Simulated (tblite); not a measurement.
**GFN1-xTB run of C2H2BrCl (1-bromo-2-chloroethene)**

Aim: the electronic atomisation energy of C2H2BrCl (1-bromo-2-chloroethene) at GFN1-xTB, from 5 runs. 

The results are computed with tblite 0.8.0.

17 further runs of the same task are left out: 17 set aside as unsound or not needed.

### 1 The system as given

The species is C2H2BrCl (6 atoms), meant as a singlet with charge 0. SMILES: `Cl/C=C\Br`. Geometry: optimised at GFN1-xTB.

Bond lengths: Cl1–C2 1.714 Å, C2–C3 1.323 Å, C3–Br4 1.897 Å, C2–H5 1.084 Å, C3–H6 1.080 Å. Angles: Cl1–C2–C3 124.4°, C2–C3–Br4 124.0°, Cl1–C2–H5 114.7°, C3–C2–H5 121.0°, C2–C3–H6 121.1°, Br4–C3–H6 114.9°.

### 2 Vibrational wavenumbers at GFN1-xTB

input.xyz

```xyz
6
start geometry
Cl     0.689805    -1.918356     0.226160
C      0.661300    -0.208248     0.115486
C     -0.429811     0.508071    -0.098214
Br    -2.160674    -0.235813    -0.320394
H      1.626868     0.268791     0.235574
H     -0.387498     1.585565    -0.158602
```

run.py

```python
import json
import numpy as np
from tblite.interface import Calculator
from tblite.interface import symbols_to_numbers
from ase.data import atomic_masses

symbols = list(map(str, np.loadtxt("input.xyz", skiprows=2, usecols=0, dtype=str, ndmin=1)))
numbers = np.array(symbols_to_numbers(symbols))
positions = np.loadtxt("input.xyz", skiprows=2, usecols=(1, 2, 3), ndmin=2) / 0.529177210903

xtb = Calculator("GFN1-xTB", numbers, positions, charge=0, uhf=0)
xtb.set("verbosity", 0)
xtb.set("accuracy", 0.01)
result = xtb.singlepoint()
h = 0.005  # bohr
n = positions.size
H, D = np.zeros((n, n)), np.zeros((n, 3))
for a in range(n):
    g, d = [], []
    for sign in (1, -1):
        x = positions.ravel().copy()
        x[a] += sign * h
        xtb.update(x.reshape(-1, 3))
        y = xtb.singlepoint()
        g.append(y.get('gradient').ravel())
        d.append(y.get('dipole'))
    H[a], D[a] = (g[0] - g[1]) / (2 * h), (d[0] - d[1]) / (2 * h)
mass = np.repeat(atomic_masses[numbers], 3)
H = (H + H.T) / 2 / np.sqrt(np.outer(mass, mass))
# project out translations and rotations
com = positions - atomic_masses[numbers] @ positions / atomic_masses[numbers].sum()
T = [np.tile(v, len(numbers)) for v in np.eye(3)] + [np.cross(com, v).ravel() for v in np.eye(3)]
U, sv, _ = np.linalg.svd((np.array(T) * np.sqrt(mass)).T)
Q = U[:, (sv > 1e-3 * sv.max()).sum():]
w, V = np.linalg.eigh(Q.T @ H @ Q)
freq = np.sign(w) * np.sqrt(np.abs(w)) * 5140.487
inten = (((Q @ V).T / np.sqrt(mass)) @ D) ** 2
inten = inten.sum(axis=1) * 974.88
print(f"E = {result.get('energy'):.8f} Eh, max gradient {np.abs(result.get('gradient')).max():.2e} Eh/bohr")
print("mode   frequency/cm^-1   IR/(km/mol)")
for i, (v, s) in enumerate(zip(freq, inten), 1):
    print(f"{i:4d} {v:14.2f} {s:14.3f}")
zpe = freq[freq > 0].sum() / 2 / 219474.63
print(f"imaginary modes: {(freq < -10).sum()}, zero-point energy {zpe:.6f} Eh = {zpe * 627.5095:.4f} kcal/mol")
out = {k: np.asarray(result.get(k)).tolist() for k in ("energy", "gradient", "charges", "dipole", "orbital-energies", "orbital-occupations")}
out.update(symbols=symbols, positions=(positions * 0.529177210903).tolist(), frequencies=freq.tolist(), intensities=inten.tolist(), zpe=zpe)
json.dump(out, open("results.json", "w"))
```

On the command line:

```bash
$ python run.py
```

Standard output:

```text
E = -13.39870713 Eh, max gradient 2.94e-05 Eh/bohr
mode   frequency/cm^-1   IR/(km/mol)
   1         119.63          0.373
   2         351.87          0.782
   3         504.67          0.699
   4         692.80          0.845
   5         707.71         28.606
   6         833.80          0.014
   7         839.50         54.756
   8        1141.53          0.916
   9        1255.78         25.419
  10        1639.72         42.933
  11        3095.58          6.531
  12        3132.05         11.793
imaginary modes: 0, zero-point energy 0.032611 Eh = 20.4638 kcal/mol
```

Run time: 1.1 s. Hardware: 1 thread of Intel Xeon at 2.50GHz (Skylake/Cascade Lake), shared host.

### 3 The Br atom: the energy at GFN1-xTB

calc.py

```python
"""GFN1-xTB single point with ASE"""
import json
import numpy as np
from ase import Atoms
from ase.units import Bohr
from tblite.ase import TBLite
from ase.units import kJ, mol as mol_
from ase.units import Debye

molecule = Atoms(["Br"], positions=Bohr * np.array([
    [0.000000, 0.000000, 0.000000],
]))
start = molecule.get_positions()

molecule.calc = TBLite(
    method="GFN1-xTB",
    multiplicity=2,
    accuracy=0.1,
    spin_polarization=1.0,
)
print(f"Potential energy: {molecule.get_potential_energy() / (kJ / mol_):.6f} kJ/mol")
print(f"Dipole: {np.linalg.norm(molecule.get_dipole_moment()) / Debye:.4f} D")
print("Charges:", np.round(molecule.get_charges(), 4))
json.dump(dict(energy=molecule.get_potential_energy(), forces=molecule.get_forces().tolist(), dipole=molecule.get_dipole_moment().tolist(), charges=molecule.get_charges().tolist(),
               symbols=molecule.get_chemical_symbols(), start=start.tolist(), final=molecule.positions.tolist()), open("results.json", "w"))
```

Run the same way, it converges to -3.82488 Eh (log not shown).

### 4 The C atom: the energy at GFN1-xTB

molecule.xyz

```xyz
1

C      0.000000     0.000000     0.000000
```

job.py

```python
import json
import numpy as np
from tblite.interface import Calculator
from tblite.interface import symbols_to_numbers

symbols = list(map(str, np.loadtxt("molecule.xyz", skiprows=2, usecols=0, dtype=str, ndmin=1)))
numbers = np.array(symbols_to_numbers(symbols))
positions = np.loadtxt("molecule.xyz", skiprows=2, usecols=(1, 2, 3), ndmin=2) / 0.52917721

xtb = Calculator("GFN1-xTB", numbers, positions, charge=0, uhf=2)
xtb.set("accuracy", 0.1)
xtb.add("spin-polarization", 1.0)
result = xtb.singlepoint()

print(f"total energy: {result.get('energy') * 2625.4996:.8f} kJ/mol")
eps = np.atleast_2d(result.get("orbital-energies")) * 27.211386
occ = np.atleast_2d(result.get("orbital-occupations"))
filled = occ.sum(axis=0) if eps.shape[0] == 1 else occ[0]
homo = np.nonzero(filled > 0.5)[0].max()
print("  MO   occupation   energy/eV")
for i in range(max(0, homo - 4), min(eps.shape[1], homo + 5)):
    print(f"{i + 1:4d} {filled[i]:10.4f} {eps[0, i]:12.4f}")
mu = result.get("dipole") * 2.541746
print(f"dipole: {np.linalg.norm(mu):.4f} D, components " + " ".join(f"{c:.4f}" for c in mu))
q = result.get("charges")
print("Charges:", " ".join(f"{s}{i + 1}={c:+.4f}" for i, (s, c) in enumerate(zip(symbols, q))))
out = {k: np.asarray(result.get(k)).tolist() for k in ("energy", "gradient", "charges", "dipole", "orbital-energies", "orbital-occupations")}
out.update(symbols=symbols, positions=(positions * 0.529177210903).tolist())
json.dump(out, open("results.json", "w"))
```

Run the same way, it converges to -1.78467 Eh (log not shown).

### 5 The Cl atom: the energy at GFN1-xTB

job.py

```python
"""GFN1-xTB single point"""
import json
import numpy as np
from tblite.interface import Calculator

symbols = ["Cl"]
numbers = np.array([17])
positions = np.array([  # bohr
    [0.000000, 0.000000, 0.000000],
])

calc = Calculator("GFN1-xTB", numbers, positions, charge=0, uhf=1)
calc.set("verbosity", 0)
calc.set("accuracy", 0.1)
calc.add("spin-polarization", 1.0)
sp = calc.singlepoint()

print(f"total energy: {sp.get('energy') * 2625.4996:.8f} kJ/mol")
eps = np.atleast_2d(sp.get("orbital-energies")) * 27.211386
occ = np.atleast_2d(sp.get("orbital-occupations"))
filled = occ.sum(axis=0) if eps.shape[0] == 1 else occ[0]
homo = np.nonzero(filled > 0.5)[0].max()
print("  MO   occupation   energy/eV")
for i in range(max(0, homo - 4), min(eps.shape[1], homo + 5)):
    print(f"{i + 1:4d} {filled[i]:10.4f} {eps[0, i]:12.4f}")
mu = sp.get("dipole") * 2.541746
print(f"dipole: {np.linalg.norm(mu):.4f} D, components " + " ".join(f"{c:.4f}" for c in mu))
q = sp.get("charges")
print("Charges:", " ".join(f"{s}{i + 1}={c:+.4f}" for i, (s, c) in enumerate(zip(symbols, q))))
out = {k: np.asarray(sp.get(k)).tolist() for k in ("energy", "gradient", "charges", "dipole", "orbital-energies", "orbital-occupations")}
out.update(symbols=symbols, positions=(positions * 0.529177210903).tolist())
json.dump(out, open("results.json", "w"))
```

Run the same way, it converges to -4.17438 Eh (log not shown).

### 6 The H atom: the energy at GFN1-xTB

geom.xyz

```xyz
1

H      0.000000     0.000000     0.000000
```

xtb_job.py

```python
import json
import numpy as np
from tblite.interface import Calculator
from tblite.interface import symbols_to_numbers

symbols = list(map(str, np.loadtxt("geom.xyz", skiprows=2, usecols=0, dtype=str, ndmin=1)))
numbers = np.array(symbols_to_numbers(symbols))
positions = np.loadtxt("geom.xyz", skiprows=2, usecols=(1, 2, 3), ndmin=2) / 0.529177210903

xtb = Calculator("GFN1-xTB", numbers, positions, charge=0, uhf=1)
xtb.set("accuracy", 0.1)
xtb.add("spin-polarization", 1.0)
wfn = xtb.singlepoint()

print(f"Total energy: {wfn.get('energy') * 627.5095:.8f} kcal/mol")
eps = np.atleast_2d(wfn.get("orbital-energies")) * 27.211386
occ = np.atleast_2d(wfn.get("orbital-occupations"))
filled = occ.sum(axis=0) if eps.shape[0] == 1 else occ[0]
homo = np.nonzero(filled > 0.5)[0].max()
print("  MO   occupation   energy/eV")
for i in range(max(0, homo - 4), min(eps.shape[1], homo + 5)):
    print(f"{i + 1:4d} {filled[i]:10.4f} {eps[0, i]:12.4f}")
mu = wfn.get("dipole") * 2.541746
print(f"dipole: {np.linalg.norm(mu):.4f} D, components " + " ".join(f"{c:.4f}" for c in mu))
q = wfn.get("charges")
print("Charges:", " ".join(f"{s}{i + 1}={c:+.4f}" for i, (s, c) in enumerate(zip(symbols, q))))
out = {k: np.asarray(wfn.get(k)).tolist() for k in ("energy", "gradient", "charges", "dipole", "orbital-energies", "orbital-occupations")}
out.update(symbols=symbols, positions=(positions * 0.529177210903).tolist())
json.dump(out, open("results.json", "w"))
```

On the command line:

```bash
$ python xtb_job.py
```

Standard output:

```text
------------------------------------------------------------
  cycle        total energy    energy error   density error
------------------------------------------------------------
      1    -0.4372419744618  -4.3724197E-01   5.0000000E-01
      2    -0.4372419744618   0.0000000E+00   3.0000000E-01
      3    -0.4372419744618   0.0000000E+00   1.7998200E-05
      4    -0.4372419744618   0.0000000E+00   1.4044321E-14
------------------------------------------------------------

 total:                                   0.001 sec
Total energy: -274.37349277 kcal/mol
  MO   occupation   energy/eV
   1     1.0000     -12.8725
   2     0.0000      -4.1209
dipole: 0.0000 D, components 0.0000 0.0000 0.0000
Charges: H1=+0.0000
```

It took 0.94 s on 1 thread of Intel Xeon at 2.50GHz (Skylake/Cascade Lake), shared host.

### 7 Results

At GFN1-xTB:

| quantity | value |
| --- | --- |
| molecule: total energy | -13.39871 Eh |
| molecule: dipole moment | 2.27 D |
| molecule: HOMO energy | -11.44 eV |
| molecule: LUMO energy | -7.31 eV |
| molecule: HOMO–LUMO gap | 4.13 eV |
| molecule: largest force on an atom | 0.002 eV/Å |
| molecule: lowest harmonic wavenumber | 120 cm⁻¹ |
| molecule: highest harmonic wavenumber | 3132 cm⁻¹ |
| molecule: zero-point energy | 85.6 kJ/mol |
| Br atom: total energy | -3.82488 Eh |
| Br atom: dipole moment | 0.00 D |
| Br atom: largest force on an atom | 0.000 eV/Å |
| C atom: total energy | -1.78467 Eh |
| C atom: dipole moment | 0.00 D |
| C atom: HOMO energy (as the program lists it) | -11.29 eV |
| C atom: largest force on an atom | 0.000 eV/Å |
| Cl atom: total energy | -4.17438 Eh |
| Cl atom: dipole moment | 0.00 D |
| Cl atom: HOMO energy (as the program lists it) | -13.32 eV |
| Cl atom: LUMO energy (as the program lists it) | -1.53 eV |
| Cl atom: largest force on an atom | 0.000 eV/Å |
| H atom: total energy | -0.43724 Eh |
| H atom: dipole moment | 0.00 D |
| H atom: HOMO energy (as the program lists it) | -12.87 eV |
| H atom: largest force on an atom | 0.000 eV/Å |
| electronic atomisation energy | 26.004 eV |

In words: Taking the molecule apart into free atoms costs 26.00 eV (2509 kJ/mol), before zero-point energy and without spin-orbit coupling. Tight-binding and semi-empirical models aren't fitted to free atoms, so this value can be far from the true one. All 12 modes (molecule) are real, so the shape is a minimum at this level. Mulliken charges (molecule) run from -0.09 on Cl1 to +0.06 on C2.
